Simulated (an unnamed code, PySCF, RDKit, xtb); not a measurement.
# Which structure has the formula C2H6Cl2Si?, part 2 of 2

Only the formula C2H6Cl2Si is given. Aim: find the structure of lowest free energy at 298.15 K, then its properties.

xtb, the unnamed code and PySCF; isolated molecules.

## 12. The ranking

Energies in kcal/mol from c673a; G adds the thermal terms to the CCSD(T)/def2-SVP + MP2/def2-TZVPP - MP2/def2-SVP energy. The columns left of the relaxed level are at the tight-binding geometries.

| label | SMILES | spin | GFN2-xTB | HF/STO-3G | r2SCAN-D4/def2-SVP | PBE-D3(BJ)/def2-SVP | HF/def2-SVP | MP2/def2-SVP | CCSD(T)/def2-SVP + MP2/def2-TZVPP - MP2/def2-SVP | G | share at equilibrium | T1 |
| --- | --- | --- | --- | --- | --- | --- | --- | --- | --- | --- | --- | --- |
| c673a | C[Si](C)(Cl)Cl | singlet | 0.0 | 0.0 | 0.0 | 0.0 | 0.0 | 0.0 | 0.0 | 0.0 | 100.0 % | 0.008 |
| c267a | CC[SiH](Cl)Cl | singlet | -5.2 | 14.6 | 14.9 | 13.6 | 13.1 | 13.2 | 14.8 | 14.2 | < 0.1 % | 0.008 |
| c267b | CC[SiH](Cl)Cl | singlet | -4.8 | 14.7 | 14.5 | 13.2 | 12.8 | 12.7 | 14.6 | 14.6 | < 0.1 % | 0.008 |

Lowest found: c673a, `C[Si](C)(Cl)Cl`, a singlet of point group C2v. Bond lengths: C1–Si5 1.870 Å, C2–Si5 1.870 Å, Cl3–Si5 2.088 Å, Cl4–Si5 2.088 Å, C1–H6 1.109 Å, C1–H7 1.109 Å, C1–H8 1.108 Å, C2–H9 1.109 Å, C2–H10 1.109 Å, C2–H11 1.108 Å. Some angles: C1–Si5–C2 114.3°, C1–Si5–Cl3 108.6°, C1–Si5–Cl4 108.6°, C2–Si5–Cl3 108.6°, C2–Si5–Cl4 108.6°, Cl3–Si5–Cl4 108.0°, Si5–C1–H6 110.3°, Si5–C1–H7 110.3°, Si5–C1–H8 110.6°, Si5–C2–H9 110.3°.

```xyz
11

C     0.2421    2.5637   -0.7678
C    -0.9623    0.0763   -2.2628
Cl    2.1554    0.7751   -2.6350
Cl   -0.2688    2.7324   -3.9390
Si    0.2294    1.5161   -2.3164
H     0.5271    1.9489    0.1098
H    -0.7631    2.9962   -0.5883
H     0.9689    3.3938   -0.8657
H    -0.7069   -0.6030   -1.4245
H    -1.9998    0.4415   -2.1219
H    -0.9185   -0.5002   -3.2075
```

## 13. Density, orbitals and dipole (PBE0/def2-SVPD)

Input file input.yaml:

```yaml
crystal:
  periodic: [false, false, false]
  atoms:
    - {symbol: C, position_ang: [0.242057, 2.563744, -0.767821]}
    - {symbol: C, position_ang: [-0.962300, 0.076340, -2.262836]}
    - {symbol: Cl, position_ang: [2.155427, 0.775129, -2.634969]}
    - {symbol: Cl, position_ang: [-0.268757, 2.732412, -3.939032]}
    - {symbol: Si, position_ang: [0.229375, 1.516117, -2.316446]}
    - {symbol: H, position_ang: [0.527093, 1.948859, 0.109839]}
    - {symbol: H, position_ang: [-0.763091, 2.996236, -0.588298]}
    - {symbol: H, position_ang: [0.968854, 3.393764, -0.865728]}
    - {symbol: H, position_ang: [-0.706950, -0.603011, -1.424460]}
    - {symbol: H, position_ang: [-1.999814, 0.441486, -2.121948]}
    - {symbol: H, position_ang: [-0.918463, -0.500161, -3.207544]}
basis:
  gaussian: {orbitals: def2-SVPD}
hamiltonian: {xc: {name: PBE0}}
output: {forces: true, orbitals: {seedname: orbitals}}
```

Run with:

```sh
$ dft run input.yaml --threads 2 --pin off --max-ram 4350MiB --events-out events.jsonl --progress --plain --runs-dir runs
```

The program printed (excerpt; [...] marks lines left out):

```text
Warning: RAYON_NUM_THREADS=2 ignored (pool sized by the plan → 2); use --threads N
Functional definition: PBE0
  name "PBE0"
[...]
1598 factors; integrals over basis functions are off by at most 1.1e-3 eV
[...]
mean field -35073.11858187 eV, -1288.9133344702 hartree, gradient 1.9e-5 eV, S^2 0.000000; 0 other end points of the search recorded, 0 dependent functions left out
[...]
Atom 6 at    -0.763091     2.996236    -0.588298 Å, force     0.260379    -0.120509    -0.056951 eV/Å
Atom 7 at     0.968854     3.393764    -0.865728 Å, force    -0.191950    -0.210924     0.037557 eV/Å
Atom 8 at    -0.706950    -0.603011    -1.424460 Å, force    -0.057947     0.186953    -0.217443 eV/Å
Atom 9 at    -1.999814     0.441486    -2.121948 Å, force     0.277798    -0.084628    -0.035937 eV/Å
Atom 10 at    -0.918463    -0.500161    -3.207544 Å, force    -0.020654     0.141135     0.249717 eV/Å
Dipole moment:    -0.319154    -0.106240     0.433862 e Å
```

Wall time 5.1 s (2 threads of Arm Neoverse V2, shared host); peak memory 0.47 GiB.

## 14. Frequencies after a tight-binding relaxation (GFN2-xTB)

Input file start.xyz:

```xyz
11
c673a
C      0.242057     2.563744    -0.767821
C     -0.962300     0.076340    -2.262836
Cl     2.155427     0.775129    -2.634969
Cl    -0.268757     2.732412    -3.939032
Si     0.229375     1.516117    -2.316446
H      0.527093     1.948859     0.109839
H     -0.763091     2.996236    -0.588298
H      0.968854     3.393764    -0.865728
H     -0.706950    -0.603011    -1.424460
H     -1.999814     0.441486    -2.121948
H     -0.918463    -0.500161    -3.207544
```

Run with:

```sh
$ xtb start.xyz --gfn 2 --ohess tight
```

The program printed (excerpt; [...] marks lines left out):

```text
[...]
         ::                     SUMMARY                     ::
         :::::::::::::::::::::::::::::::::::::::::::::::::::::
         :: total energy             -18.249328495915 Eh    ::
         :: gradient norm              0.000050350512 Eh/a0 ::
         :: HOMO-LUMO gap              6.609302480342 eV    ::
         ::.................................................::
         :: SCC energy               -18.389579695183 Eh    ::
         :: -> isotropic ES            0.029669010946 Eh    ::
         :: -> anisotropic ES          0.001296875678 Eh    ::
         :: -> anisotropic XC          0.005386529964 Eh    ::
         :: -> dispersion             -0.008159816387 Eh    ::
         :: repulsion energy           0.140251199267 Eh    ::
         :: add. restraining           0.000000000000 Eh    ::
         :: total charge              -0.000000000000 e     ::
         :::::::::::::::::::::::::::::::::::::::::::::::::::::
[...]
          | TOTAL ENERGY              -18.249328495917 Eh   |
          | TOTAL ENTHALPY            -18.163300964766 Eh   |
          | TOTAL FREE ENERGY         -18.205902770955 Eh   |
          | GRADIENT NORM               0.000050320058 Eh/α |
[...]
```

## 15. Electronic excitations (TD-PBE0/def2-SVPD)

An in-house driver calls PySCF's response routines at TD-PBE0/def2-SVPD; it has no typed input.

The program printed:

```text
coarse grid: 10768 points
cycle   1  E = -1288.7250036899  dE =  1.596e-01  |g| = 4.339e-01  |ddm| = 4.040e+00
cycle   2  E = -1288.7210723445  dE =  3.931e-03  |g| = 4.545e-01  |ddm| = 1.247e+00
cycle   3  E = -1288.7761335659  dE = -5.506e-02  |g| = 3.383e-02  |ddm| = 6.549e-01
cycle   4  E = -1288.7764269054  dE = -2.933e-04  |g| = 1.349e-02  |ddm| = 8.254e-02
cycle   5  E = -1288.7764786991  dE = -5.179e-05  |g| = 3.616e-03  |ddm| = 2.633e-02
cycle   6  E = -1288.7764824102  dE = -3.711e-06  |g| = 5.387e-04  |ddm| = 5.610e-03
final grid: 90072 points
cycle   7  E = -1288.9133831173  dE = -1.605e-05  |g| = 6.166e-03  |ddm| = 4.777e-02
cycle   8  E = -1288.9133798794  dE =  3.238e-06  |g| = 7.112e-03  |ddm| = 1.372e-02
cycle   9  E = -1288.9133931714  dE = -1.329e-05  |g| = 4.309e-04  |ddm| = 7.376e-03
cycle  10  E = -1288.9133932225  dE = -5.113e-08  |g| = 7.124e-05  |ddm| = 7.656e-04
cycle  11  E = -1288.9133932236  dE = -1.139e-09  |g| = 3.820e-05  |ddm| = 1.952e-04
cycle  12  E = -1288.9133932241  dE = -4.561e-10  |g| = 2.941e-06  |ddm| = 7.469e-05
converged SCF energy = -1288.9133932241

Static polarisability (au): isotropic 78.056, principal 75.429 77.457 81.280

Singlet excitations
state   eV       nm        f      main configurations
  1   7.6249    162.6   0.05378   H->L 0.67, H->L+1 0.30
  2   7.9208    156.5   0.05643   H-1->L 0.75, H-1->L+1 0.17
  3   8.0033    154.9   0.07736   H->L+1 0.68, H->L 0.31
  4   8.0175    154.6   0.00001   H->L+2 0.44, H-2->L 0.41, H-2->L+1 0.13
  5   8.2191    150.8   0.00000   H->L+2 0.52, H-2->L 0.25, H-2->L+1 0.20
  6   8.3269    148.9   0.08319   H-3->L 0.60, H-3->L+1 0.22, H-1->L+2 0.14
  7   8.4179    147.3   0.00031   H-1->L+1 0.74, H-1->L 0.20
  8   8.5411    145.2   0.00001   H-1->L+2 0.79, H-3->L+1 0.09, H-3->L 0.08

Triplet excitations (Tamm-Dancoff, eV): 7.2481 7.3739 7.5555
```

The roots found:

| excited state | energy (eV) | strength |
| --- | --- | --- |
| 1 | 7.625 | 0.0538 |
| 2 | 7.921 | 0.0564 |
| 3 | 8.003 | 0.0774 |
| 4 | 8.018 | 0.0000 |
| 5 | 8.219 | 0.0000 |
| 6 | 8.327 | 0.0832 |
| 7 | 8.418 | 0.0003 |
| 8 | 8.541 | 0.0000 |

## 16. NMR shieldings (GIAO PBE0/pcSseg-1)

An in-house driver calls PySCF's response routines at GIAO PBE0/pcSseg-1; it has no typed input.

The program printed:

```text
coarse grid: 10768 points
cycle   1  E = -1289.1852459997  dE =  2.021e-01  |g| = 4.697e-01  |ddm| = 2.877e+00
cycle   2  E = -1289.1797526706  dE =  5.493e-03  |g| = 5.089e-01  |ddm| = 9.469e-01
cycle   3  E = -1289.2431203395  dE = -6.337e-02  |g| = 3.022e-02  |ddm| = 5.036e-01
cycle   4  E = -1289.2433086012  dE = -1.883e-04  |g| = 1.424e-02  |ddm| = 4.657e-02
cycle   5  E = -1289.2433616033  dE = -5.300e-05  |g| = 3.189e-03  |ddm| = 1.877e-02
cycle   6  E = -1289.2433640781  dE = -2.475e-06  |g| = 1.358e-03  |ddm| = 4.832e-03
final grid: 90072 points
cycle   7  E = -1289.2697881862  dE = -2.295e-05  |g| = 7.363e-03  |ddm| = 1.552e-02
cycle   8  E = -1289.2697835799  dE =  4.606e-06  |g| = 8.212e-03  |ddm| = 1.205e-02
cycle   9  E = -1289.2698008227  dE = -1.724e-05  |g| = 6.809e-04  |ddm| = 6.762e-03
cycle  10  E = -1289.2698008937  dE = -7.104e-08  |g| = 1.804e-04  |ddm| = 8.531e-04
cycle  11  E = -1289.2698009020  dE = -8.294e-09  |g| = 3.142e-05  |ddm| = 2.365e-04
cycle  12  E = -1289.2698009022  dE = -2.158e-10  |g| = 8.120e-06  |ddm| = 4.226e-05
converged SCF energy = -1289.2698009022

GIAO shielding tensors (ppm)
atom      isotropic    diamagn.    paramagn.     s11        s22        s33       span
  0 C      174.536     255.557     -81.022    164.006    171.670    187.931     23.926
  1 C      174.540     255.901     -81.361    164.010    171.674    187.936     23.927
  2 Cl     858.929    1148.311    -289.382    744.379    849.097    983.311    238.932
  3 Cl     858.911    1144.469    -285.558    744.153    849.237    983.344    239.190
  4 Si     295.677     875.232    -579.555    284.981    287.812    314.239     29.258
  5 H       30.501      34.005      -3.504     26.381     28.037     37.085     10.704
  6 H       30.501      29.783       0.718     26.377     28.041     37.084     10.707
  7 H       30.160      27.123       3.037     26.258     28.020     36.202      9.944
  8 H       30.501      34.316      -3.815     26.380     28.037     37.086     10.707
  9 H       30.501      30.106       0.395     26.379     28.040     37.083     10.704
 10 H       30.160      27.850       2.310     26.257     28.020     36.202      9.944
```

Isotropic shieldings, averaged over atoms that the bond graph makes equivalent (absolute, not shifts):

| atoms | shielding (ppm) |
| --- | --- |
| C1, C2 | 174.5 |
| Cl3, Cl4 | 858.9 |
| Si5 | 295.7 |
| H6, H7, H8, H9, H10, H11 | 30.39 |

## 17. The cation at the same geometry (PBE0/def2-SVPD)

Edit input.yaml of step 13 so:

```diff
@@ -1 +1,4 @@
+basis:
+  gaussian:
+    orbitals: def2-SVPD
 crystal:
@@ -14,5 +17,7 @@
     - {symbol: H, position_ang: [-0.918463, -0.500161, -3.207544]}
-basis:
-  gaussian: {orbitals: def2-SVPD}
-hamiltonian: {xc: {name: PBE0}}
-output: {forces: true, orbitals: {seedname: orbitals}}
+total_charge: 1
+magnetization:
+  spin_polarized: true
+  initial_magnetization: 1
+hamiltonian:
+  xc: pbe0
```

Run with:

```sh
$ dft run input.yaml --threads 2 --pin off --max-ram 4350MiB --events-out events.jsonl --progress --plain --runs-dir runs
```

The program printed (excerpt; [...] marks lines left out):

```text
Warning: RAYON_NUM_THREADS=2 ignored (pool sized by the plan → 2); use --threads N
Functional definition: PBE0
  name "PBE0"
[...]
1539 factors; their error is unknown
[...]
mean field -35062.52588170 eV, -1288.5240599189 hartree, gradient 8.9e-6 eV, S^2 0.755484; 4 other end points of the search recorded, 0 dependent functions left out
reference -35062.52592414 eV, -1288.5240614786 hartree; 33, 32 occupied and 133, 134 virtual orbitals, 1539 factors
Total energy: -35062.52592414 eV, -1288.5240614786 hartree
```

It took 16 s on 2 threads of Arm Neoverse V2, shared host; peak memory 0.68 GiB.

Difference from the parent: 10.59 eV.

## 18. The anion at the same geometry (PBE0/def2-SVPD)

Input file input.yaml:

```yaml
crystal:
  periodic: [false, false, false]
  atoms:
    - symbol: C
      position_ang: [0.242057, 2.563744, -0.767821]
    - symbol: C
      position_ang: [-0.962300, 0.076340, -2.262836]
    - symbol: Cl
      position_ang: [2.155427, 0.775129, -2.634969]
    - symbol: Cl
      position_ang: [-0.268757, 2.732412, -3.939032]
    - symbol: Si
      position_ang: [0.229375, 1.516117, -2.316446]
    - symbol: H
      position_ang: [0.527093, 1.948859, 0.109839]
    - symbol: H
      position_ang: [-0.763091, 2.996236, -0.588298]
    - symbol: H
      position_ang: [0.968854, 3.393764, -0.865728]
    - symbol: H
      position_ang: [-0.706950, -0.603011, -1.424460]
    - symbol: H
      position_ang: [-1.999814, 0.441486, -2.121948]
    - symbol: H
      position_ang: [-0.918463, -0.500161, -3.207544]
basis:
  gaussian: {orbitals: def2-SVPD}
hamiltonian: {xc: {name: PBE0}}
total_charge: -1
magnetization: {spin_polarized: true, initial_magnetization: 1}
scf: {lower_state_search: "off"}
```

Run with:

```sh
$ dft run input.yaml --threads 2 --pin off --max-ram 4350MiB --events-out events.jsonl --progress --plain --runs-dir runs
```

The program printed (excerpt; [...] marks lines left out):

```text
Warning: RAYON_NUM_THREADS=2 ignored (pool sized by the plan → 2); use --threads N
Functional definition: PBE0
  name "PBE0"
[...]
1539 factors; their error is unknown
[...]
mean field -35071.90047857 eV, -1288.8685699995 hartree, gradient 5.3e-6 eV, S^2 0.750373; 0 other end points of the search recorded, 0 dependent functions left out
reference -35071.90051651 eV, -1288.8685713938 hartree; 34, 33 occupied and 132, 133 virtual orbitals, 1539 factors
Total energy: -35071.90051651 eV, -1288.8685713938 hartree
Checks for a lower state left out: stability, starts, cluster_reference, orbital_swaps, neighbouring_geometries, increment
```

Run time: 6.3 s. Hardware: 2 threads of Arm Neoverse V2, shared host; peak memory 0.57 GiB.

Parent less the species with the added electron: -1.22 eV. The extra electron isn't bound at this geometry, so the number measures the basis, not the molecule.

## 19. The triplet at the same geometry (PBE0/def2-SVPD)

Input file input.yaml:

```yaml
crystal:
  periodic: [false, false, false]
  atoms:
    - {symbol: C, position_ang: [0.242057, 2.563744, -0.767821]}
    - {symbol: C, position_ang: [-0.962300, 0.076340, -2.262836]}
    - {symbol: Cl, position_ang: [2.155427, 0.775129, -2.634969]}
    - {symbol: Cl, position_ang: [-0.268757, 2.732412, -3.939032]}
    - {symbol: Si, position_ang: [0.229375, 1.516117, -2.316446]}
    - {symbol: H, position_ang: [0.527093, 1.948859, 0.109839]}
    - {symbol: H, position_ang: [-0.763091, 2.996236, -0.588298]}
    - {symbol: H, position_ang: [0.968854, 3.393764, -0.865728]}
    - {symbol: H, position_ang: [-0.706950, -0.603011, -1.424460]}
    - {symbol: H, position_ang: [-1.999814, 0.441486, -2.121948]}
    - {symbol: H, position_ang: [-0.918463, -0.500161, -3.207544]}
basis:
  gaussian:
    orbitals: def2-SVPD
magnetization:
  spin_polarized: true
  initial_magnetization: 2
hamiltonian:
  xc: pbe0
```

Run with:

```sh
$ dft run input.yaml --threads 2 --pin off --max-ram 4350MiB --events-out events.jsonl --progress --plain --runs-dir runs
```

The program printed (excerpt; [...] marks lines left out):

```text
Warning: RAYON_NUM_THREADS=2 ignored (pool sized by the plan → 2); use --threads N
Functional definition: PBE0
  name "PBE0"
[...]
1539 factors; their error is unknown
[...]
mean field -35065.74150329 eV, -1288.6422318325 hartree, gradient 9.6e-6 eV, S^2 2.005013; 8 other end points of the search recorded, 0 dependent functions left out
reference -35065.74154663 eV, -1288.6422334253 hartree; 34, 32 occupied and 132, 134 virtual orbitals, 1539 factors
Total energy: -35065.74154663 eV, -1288.6422334253 hartree
```

Run time: 41 s. Hardware: 2 threads of Arm Neoverse V2, shared host; peak memory 0.96 GiB.

It lies 7.38 eV above the singlet.

## 20. Summary of results

The summary covers parts 1 to 2.

```
                                                      quantity                                                                    value
                                        lowest structure found                                             C[Si](C)(Cl)Cl, singlet, C2v
                                                 next finalist                        CC[SiH](Cl)Cl, singlet, 14.2 kcal/mol higher in G
                     share at equilibrium, among the finalists                                                                  100.0 %
                                                        funnel  31 starts, 31 minima at GFN2-xTB, 7 screening runs, 3 relaxed, 3 ranked
harmonic wavenumbers, lowest and highest (PBE-D3(BJ)/def2-SVP)                                                        153 and 3094 cm⁻¹
                           rotational constants, same geometry                                           0.08378, 0.05864, 0.05191 cm⁻¹
                                dipole moment (PBE0/def2-SVPD)                                                                   2.64 D
                                  HOMO energy (PBE0/def2-SVPD)                                                                 -8.72 eV
                                  LUMO energy (PBE0/def2-SVPD)                                                                  0.16 eV
                                HOMO–LUMO gap (PBE0/def2-SVPD)                                                                  8.88 eV
                         lowest excitation (TD-PBE0/def2-SVPD)                                                      7.62 eV (f = 0.054)
                  strongest of the states computed, same level                                                      8.33 eV (f = 0.083)
           lowest triplet excitation, same level, Tamm-Dancoff                                                                  7.25 eV
                                    vertical ionisation energy                                                                 10.59 eV
                                    vertical electron affinity                       -1.22 eV (unbound: the value depends on the basis)
                                 vertical triplet less singlet                                                                 +7.38 eV
```

**Reading.** `C[Si](C)(Cl)Cl` comes out lowest. Among the finalists first place is clear (14.2 kcal/mol); structures outside the list aren't covered. HF/STO-3G, r2SCAN-D4/def2-SVP, PBE-D3(BJ)/def2-SVP, HF/def2-SVP and MP2/def2-SVP already put its bonding pattern lowest among the structures in one piece; GFN2-xTB favours the singlet CC[SiH](Cl)Cl. The search is not exhaustive (a finite list of starts, one conformer a finalist), so a lower isomer can't be ruled out. Patterns outside the rules of the enumeration were met only by chance. The lowest isomer need not be the one that is made and kept in a bottle, which depends on barriers.
